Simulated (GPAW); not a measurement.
Write an ASE script for GPAW 26.7.0 that does the following.

| Property | Result |
| --- | --- |
| Task | single point |
| Functional | PBE |
| Dispersion | D3(BJ) |
| Potentials or basis | GPAW PAW data sets (gpaw-data 1.2.1) |
| Cutoff | 600 eV |
| Basis | pw |
| k mesh | 2 × 3 × 1 |
| Occupations | fermi-dirac, width 0.05 eV |
| Spin | no spin polarisation |
| Maxiter | 150 |
| Dipole layer | yes |

Sn4O, a slab with vacuum:

```
Sn O
1.0
     9.17994    0.00000    0.00000
     0.00000    6.49120    0.00000
     0.00000    0.00000   23.56197
Sn O
12 3
Direct
  0.25000 0.00000 0.33401
  0.75000 0.00000 0.33401
  0.50000 0.25000 0.33401
  0.00000 0.25000 0.33401
  0.50000 0.50000 0.43141
  0.00000 0.50000 0.43141
  0.75000 0.75000 0.43141
  0.25000 0.75000 0.43141
  0.75000 0.00000 0.52882
  0.25000 0.00000 0.52882
  0.00000 0.25000 0.52882
  0.50000 0.25000 0.52882
  0.50000 0.25000 0.62473
  0.46829 0.45420 0.62852
  0.52499 0.56021 0.66599
```

The cell isn't the ideal one: O3 (tilted) over a top site of the (1 1 0) slab of Sn, cut from the database cell, not relaxed.

The input as run:

run.py

```python
import numpy as np
from ase import Atoms
from ase.calculators.mixing import SumCalculator
from ase.dft.bandgap import bandgap
from ase.io import write
from dftd3.ase import DFTD3
from gpaw import GPAW, PW

atoms = Atoms(['Sn', 'Sn', 'Sn', 'Sn', 'Sn', 'Sn', 'Sn', 'Sn', 'Sn', 'Sn', 'Sn', 'Sn', 'O', 'O', 'O'],
              cell=[[9.1799430761, 0.0, 0.0],
                    [0.0, 6.4912, 0.0],
                    [0.0, 0.0, 23.561971538]],
              scaled_positions=[[0.25, 0.0, 0.3340127963],
                                [0.75, 0.0, 0.3340127963],
                                [0.5, 0.25, 0.3340127963],
                                [0.0, 0.25, 0.3340127963],
                                [0.5, 0.5, 0.4314149074],
                                [0.0, 0.5, 0.4314149074],
                                [0.75, 0.75, 0.4314149074],
                                [0.25, 0.75, 0.4314149074],
                                [0.75, 0.0, 0.5288170185],
                                [0.25, 0.0, 0.5288170185],
                                [0.0, 0.25, 0.5288170185],
                                [0.5, 0.25, 0.5288170185],
                                [0.5, 0.25, 0.6247342891],
                                [0.4682889486, 0.454196976, 0.6285200504],
                                [0.5249906112, 0.5602138008, 0.6659872037]],
              pbc=True)
atoms.pbc = (True, True, False)

calc = GPAW(mode=PW(600),
            xc='PBE',
            kpts={'size': (2, 3, 1), 'gamma': True},
            occupations={'name': 'fermi-dirac', 'width': 0.05},
            nbands=136,
            convergence={'density': 1e-05, 'energy': 1e-05},
            maxiter=150,
            poissonsolver={'dipolelayer': 'xy'},
            txt='gpaw.txt')
atoms.calc = SumCalculator([calc, DFTD3(method='pbe', damping='d3bj')])
energy = atoms.get_potential_energy()
forces = atoms.get_forces()
calc.write('gs.gpw')
write('result.traj', atoms)
print(f'Energy: {energy:.6f} eV')
print('Forces (eV/A):')
print(forces.round(4))
print('Fermi level:', round(calc.get_fermi_level(), 4), 'eV')
print(f'Gap: {bandgap(calc)[0]:.4f} eV, direct: {bandgap(calc, direct=True)[0]:.4f} eV')

v = calc.get_electrostatic_potential().mean(axis=(0, 1))
z = np.arange(len(v)) * atoms.cell[2, 2] / len(v)
ef = calc.get_fermi_level()
np.savetxt('planar.dat', np.c_[z, v], fmt='%.4f')
below, above = np.interp([1.5, atoms.cell[2, 2] - 1.5], z, v) - ef
print(f'Work functions: bottom {below:.4f} eV, top {above:.4f} eV')
print('Dipole moment:', *calc.get_dipole_moment().round(5), 'e A')
```

Potentials or basis: GPAW PAW data sets (gpaw-data 1.2.1), pw.

Launch:

```sh
$ OMP_NUM_THREADS=1 python run.py
```

Results of the run:

```
Largest force                   : 3.569 eV/Å
Band gap on the k mesh          : none (metal or under the smearing width)
Dispersion energy per atom      : -0.184 eV
Dipole across the slab          : -0.41 e·Å
Work function of the upper face : 5.50 eV
Work function of the lower face : 4.26 eV
```

Caveat: these data sets are soft for forces on short bonds.

It took 11 min on 1 thread of Intel(R) Xeon(R) 6975P-C (Granite Rapids), with other jobs on the host, peak memory 1.4 GiB.
